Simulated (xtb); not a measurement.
**CH3BClNSe (SMILES ClB1NC[Se]1) at GFN2-xTB**

We compute a structure relaxation of CH3BClNSe. 

The calculation is run with xtb 6.7.1.

4 further runs of the same task are left out: 4 set aside as unsound or not needed.

### 1 The structure to begin with

CH3BClNSe: 8 atoms, total charge 0, spin state singlet. SMILES: `ClB1NC[Se]1`. Geometry: a GFN2-xTB relaxation, a rough one for these elements and not checked as a minimum. The run starts from this shape.

Bond lengths: Cl1–B2 1.701 Å, B2–N3 1.388 Å, N3–C4 1.445 Å, B2–Se5 1.977 Å, C4–Se5 1.985 Å, N3–H6 1.008 Å, C4–H7 1.093 Å, C4–H8 1.092 Å. Some angles: Cl1–B2–N3 129.7°, Cl1–B2–Se5 134.9°, N3–B2–Se5 95.4°, B2–N3–C4 103.1°, N3–C4–Se5 93.3°, B2–Se5–C4 68.1°, B2–N3–H6 135.3°, C4–N3–H6 121.6°, N3–C4–H7 113.9°, N3–C4–H8 113.9°.

### 2 A structure relaxation at GFN2-xTB

File xtb.inp:

```
$chrg 0
$spin 0
$end
```

File coord:

```
$coord
     -4.489554635102      2.836781269243      1.097420652354  cl
     -1.914235872462      1.263981112978     -0.008352589471  b
     -0.082864490565     -0.082297572727      1.301057539544  n
      1.575143416659     -0.964100474262     -0.681170678883  c
     -0.447373762744      0.657983739333     -3.391321400515  se
      0.243340033068     -0.495750751534      3.130803756974  h
      1.627110885087     -3.019253223837     -0.874848709396  h
      3.488415528798     -0.197362996456     -0.573588570608  h
$end
```

Launch:

```
xtb --opt vtight --gfn 2 -I xtb.inp -- coord | tee xtb.out
```

Log:

```text
* xtb version 6.7.1
   ID    Z sym.   atoms
    1   17 cl     1
    2    5 b      2
    3    7 n      3
    4    6 c      4
    5   34 se     5
    6    1 h      6-8

           -------------------------------------------------
          |                Calculation Setup                |
           -------------------------------------------------

          program call               : xtb --opt vtight --gfn 2 -I xtb.inp -- coord
          coordinate file            : coord
          omp threads                :                     1

           -------------------------------------------------
          |                 G F N 2 - x T B                 |
           -------------------------------------------------

      * Hamiltonian:
        H0-scaling (s, p, d)           1.850000    2.230000    2.230000
        zeta-weighting                 0.500000
      * Dispersion:
        s8                             2.700000
        a1                             0.520000
        a2                             5.000000
        s9                             5.000000
      * Repulsion:
        kExp                           1.500000    1.000000
        rExp                           1.000000
      * Coulomb:
        alpha                          2.000000
        third order                    shell-resolved
        anisotropic                    true
        a3                             3.000000
        a5                             4.000000
        cn-shift                       1.200000
        cn-exp                         4.000000
        max-rad                        5.000000

          ...................................................
          :                      SETUP                      :
          :.................................................:
          :  # basis functions                  35          :
          :  # atomic orbitals                  33          :
          :  # shells                           15          :
          :  # electrons                        28          :
          :  max. iterations                   250          :
          :  Hamiltonian                  GFN2-xTB          :
          :  restarted?                      false          :
          :  GBSA solvation                  false          :
          :  PC potential                    false          :
          :  electronic temp.          300.0000000     K    :
          :  accuracy                    1.0000000          :
          :  -> integral cutoff          0.2500000E+02      :
          :  -> integral neglect         0.1000000E-07      :
          :  -> SCF convergence          0.1000000E-05 Eh   :
          :  -> wf. convergence          0.1000000E-03 e    :
          :  Broyden damping             0.4000000          :
          :  net charge                          0          :
          :  unpaired electrons                  0          :
          ...................................................

 iter      E             dE          RMSdq      gap      omega  full diag
   1    -15.4788894 -0.154789E+02  0.832E+00    4.14       0.0  T
   2    -15.6148585 -0.135969E+00  0.725E+00    3.48       1.0  T
   3    -15.6914915 -0.766330E-01  0.389E+00    3.91       1.0  T
[... 10 lines of this table left out ...]
  14    -15.7086995 -0.953609E-09  0.574E-04    3.76      61.6  T

   *** convergence criteria satisfied after 14 iterations ***

         #    Occupation            Energy/Eh            Energy/eV
      -------------------------------------------------------------
         1        2.0000           -1.0541642             -28.6853
       ...           ...                  ...                  ...
         8        2.0000           -0.5007492             -13.6261
         9        2.0000           -0.4653267             -12.6622
        10        2.0000           -0.4546015             -12.3703
[... 8 lines of this table left out ...]
        19                         -0.0105365              -0.2867
       ...                                ...                  ...
        33                          0.7701797              20.9577
      -------------------------------------------------------------
                  HL-Gap            0.1382954 Eh            3.7632 eV
             Fermi-level           -0.3110453 Eh           -8.4640 eV

 SCC (total)                   0 d,  0 h,  0 min,  0.015 sec
 SCC setup                      ...        0 min,  0.000 sec (  1.017%)
 Dispersion                     ...        0 min,  0.000 sec (  0.373%)
 classical contributions        ...        0 min,  0.000 sec (  0.173%)
 integral evaluation            ...        0 min,  0.002 sec ( 13.619%)
 iterations                     ...        0 min,  0.009 sec ( 56.402%)
 molecular gradient             ...        0 min,  0.004 sec ( 26.929%)
 printout                       ...        0 min,  0.000 sec (  1.291%)

[... 3 lines left out ...]
         :: total energy             -15.605977338272 Eh    ::
[... 39 lines left out ...]
          :   energy convergence         0.1000000E-06 Eh   :
          :   grad. convergence          0.2000000E-03 Eh/α :
[... 26 lines left out ...]
 * total energy  :   -15.6059773 Eh     change       -0.1120949E-08 Eh
[... 16 lines left out ...]
 * total energy  :   -15.6059775 Eh     change       -0.1719586E-06 Eh
[... 16 lines left out ...]
 * total energy  :   -15.6059777 Eh     change       -0.2248753E-06 Eh
[... 15 lines left out ...]
 * total energy  :   -15.6059778 Eh     change       -0.5992071E-07 Eh
[... 4 lines left out ...]
   *** GEOMETRY OPTIMIZATION CONVERGED AFTER 4 ITERATIONS ***
[... 2 lines left out ...]
 total energy gain   :        -0.0000005 Eh       -0.0003 kcal/mol
[... 15 lines left out ...]
 final structure:
[... 36 lines left out ...]
          |                Final Singlepoint                |
[... 18 lines left out ...]
          :  -> SCF convergence          0.1000000E-05 Eh   :
          :  -> wf. convergence          0.1000000E-03 e    :
[... 10 lines left out ...]
   *** convergence criteria satisfied after 3 iterations ***
[... 16 lines left out ...]
 SCC (total)                   0 d,  0 h,  0 min,  0.010 sec
 SCC setup                      ...        0 min,  0.000 sec (  2.169%)
 Dispersion                     ...        0 min,  0.000 sec (  0.453%)
 classical contributions        ...        0 min,  0.000 sec (  0.169%)
 integral evaluation            ...        0 min,  0.003 sec ( 29.809%)
 iterations                     ...        0 min,  0.003 sec ( 26.809%)
 molecular gradient             ...        0 min,  0.004 sec ( 38.075%)
 printout                       ...        0 min,  0.000 sec (  2.173%)

         :::::::::::::::::::::::::::::::::::::::::::::::::::::
         ::                     SUMMARY                     ::
         :::::::::::::::::::::::::::::::::::::::::::::::::::::
         :: total energy             -15.605977796230 Eh    ::
         :: gradient norm              0.000116356027 Eh/a0 ::
         :: HOMO-LUMO gap              3.763108581925 eV    ::
         ::.................................................::
         :: SCC energy               -15.708711862769 Eh    ::
         :: -> isotropic ES            0.041193133390 Eh    ::
         :: -> anisotropic ES         -0.000360084490 Eh    ::
         :: -> anisotropic XC          0.004818173150 Eh    ::
         :: -> dispersion             -0.005688956449 Eh    ::
         :: repulsion energy           0.102734066539 Eh    ::
         :: add. restraining           0.000000000000 Eh    ::
         :: total charge              -0.000000000000 e     ::
         :::::::::::::::::::::::::::::::::::::::::::::::::::::

           -------------------------------------------------
          |                Property Printout                |
           -------------------------------------------------

    * Orbital Energies and Occupations

         #    Occupation            Energy/Eh            Energy/eV
      -------------------------------------------------------------
         1        2.0000           -1.0541636             -28.6853
         2        2.0000           -0.7480663             -20.3559
         3        2.0000           -0.6664171             -18.1341
[... 21 lines of this table left out ...]
        25                          0.0667398               1.8161
       ...                                ...                  ...
        33                          0.7701723              20.9575
      -------------------------------------------------------------
                  HL-Gap            0.1382917 Eh            3.7631 eV
             Fermi-level           -0.3110336 Eh           -8.4637 eV

     #   Z          covCN         q      C6AA      α(0)
     1  17 cl       0.839    -0.246   106.869    15.815
     2   5 b        2.701     0.381    16.038     6.719
     3   7 n        2.904    -0.257    26.667     7.670
[... 4 lines of this table left out ...]
     8   1 h        0.924     0.057     2.237     2.339

 Mol. C6AA /au·bohr⁶  :       1897.767043
 Mol. C8AA /au·bohr⁸  :      81356.304180
 Mol. α(0) /au        :         70.162238

Wiberg/Mayer (AO) data.
largest (>0.10) Wiberg bond orders for each atom

 ---------------------------------------------------------------------------
     #   Z sym  total        # sym  WBO       # sym  WBO       # sym  WBO
 ---------------------------------------------------------------------------
     1  17 cl   1.182 --     2 b    1.064
     2   5 b    3.458 --     3 n    1.357     1 cl   1.064     5 se   0.991
     3   7 n    3.415 --     2 b    1.357     4 c    1.022     6 h    0.947
     4   6 c    3.969 --     3 n    1.022     5 se   1.002     8 h    0.962
                             7 h    0.962
     5  34 se   2.110 --     4 c    1.002     2 b    0.991
     6   1 h    0.975 --     3 n    0.947
     7   1 h    0.997 --     4 c    0.962
     8   1 h    0.997 --     4 c    0.962
 ---------------------------------------------------------------------------

Topologies differ in total number of bonds
Writing topology from bond orders to xtbtopo.mol

molecular dipole:
                 x           y           z       tot (Debye)
 q only:        0.848      -0.601       0.398
   full:        0.795      -0.651       1.191       3.999
molecular quadrupole (traceless):
                xx          xy          yy          xz          yz          zz
 q only:       -1.651       2.815       1.050       1.302      -0.618       0.601
  q+dip:        0.429       2.844       3.254       2.049      -0.411      -3.682
   full:        0.611       1.993       2.627       1.631      -0.309      -3.238

           -------------------------------------------------
          |                Geometry Summary                 |
           -------------------------------------------------

      molecular mass/u    :      154.2646155
   center of mass at/Å    :       -0.6585833       0.5136111      -0.7451824
  moments of inertia/u·Å² :        0.1024569E+03   0.3117315E+03   0.4109374E+03
rotational constants/cm⁻¹ :        0.1645339E+00   0.5407741E-01   0.4102238E-01

 * 7 selected distances

     #   Z          #   Z                                           value/Å
     1  17 cl       2   5 b                                       1.7006496
     2   5 b        3   7 n                                       1.3878723
     3   7 n        4   6 c                                       1.4449980
     2   5 b        5  34 se                                      1.9776032 (max)
     3   7 n        6   1 h                                       1.0078271 (min)
     4   6 c        7   1 h                                       1.0923927
     4   6 c        8   1 h                                       1.0923454

 * 6 distinct bonds (by element types)

   Z      Z             #   av. dist./Å        max./Å        min./Å
   1 H    6 C           2     1.0923691     1.0923927     1.0923454
   1 H    7 N           1     1.0078271     1.0078271     1.0078271
   5 B    7 N           1     1.3878723     1.3878723     1.3878723
   6 C    7 N           1     1.4449980     1.4449980     1.4449980
   5 B   17 Cl          1     1.7006496     1.7006496     1.7006496
   5 B   34 Se          1     1.9776032     1.9776032     1.9776032

optimized geometry written to: xtbopt.coord

           -------------------------------------------------
          | TOTAL ENERGY              -15.605977796230 Eh   |
          | GRADIENT NORM               0.000116356027 Eh/α |
          | HOMO-LUMO GAP               3.763108581925 eV   |
           -------------------------------------------------

------------------------------------------------------------------------
------------------------------------------------------------------------
 total:
 * wall-time:     0 d,  0 h,  0 min,  0.092 sec
 *  cpu-time:     0 d,  0 h,  0 min,  0.082 sec
 * ratio c/w:     0.893 speedup
 SCF:
 * wall-time:     0 d,  0 h,  0 min,  0.015 sec
 *  cpu-time:     0 d,  0 h,  0 min,  0.015 sec
 * ratio c/w:     1.000 speedup
 ANC optimizer:
 * wall-time:     0 d,  0 h,  0 min,  0.059 sec
 *  cpu-time:     0 d,  0 h,  0 min,  0.049 sec
 * ratio c/w:     0.835 speedup
```

Standard error:

```text
normal termination of xtb
```

It took 0.16 s on 1 thread of Intel Xeon at 2.50GHz (Skylake/Cascade Lake), shared host.

Step by step:

| step | energy from the first frame kept (eV) |
| --- | --- |
| 0 | 0.0000 |
| 1 | 0.0000 |
| 2 | 0.0000 |
| 3 | 0.0000 |

### 3 Outcome

At GFN2-xTB:

| quantity | value |
| --- | --- |
| total energy at the end | -15.60598 Eh |
| dipole moment | 4.00 D |
| HOMO energy | -10.35 eV |
| LUMO energy | -6.58 eV |
| HOMO–LUMO gap | 3.76 eV |
| dispersion energy | -14.94 kJ/mol |
| mean polarisability (D4 model) | 70.2 bohr³ |

At the final geometry: Bond lengths: Cl1–B2 1.701 Å, B2–N3 1.388 Å, N3–C4 1.445 Å, B2–Se5 1.978 Å, C4–Se5 1.985 Å, N3–H6 1.008 Å, C4–H7 1.092 Å, C4–H8 1.092 Å. Some angles: Cl1–B2–N3 129.7°, Cl1–B2–Se5 134.9°, N3–B2–Se5 95.4°, B2–N3–C4 103.1°, N3–C4–Se5 93.3°, B2–Se5–C4 68.1°, B2–N3–H6 135.3°, C4–N3–H6 121.5°, N3–C4–H7 113.9°, N3–C4–H8 113.9°. The optimisation took 4 steps and changed the energy by -0.000 eV. Mulliken charges run from -0.26 on N3 to +0.38 on B2.
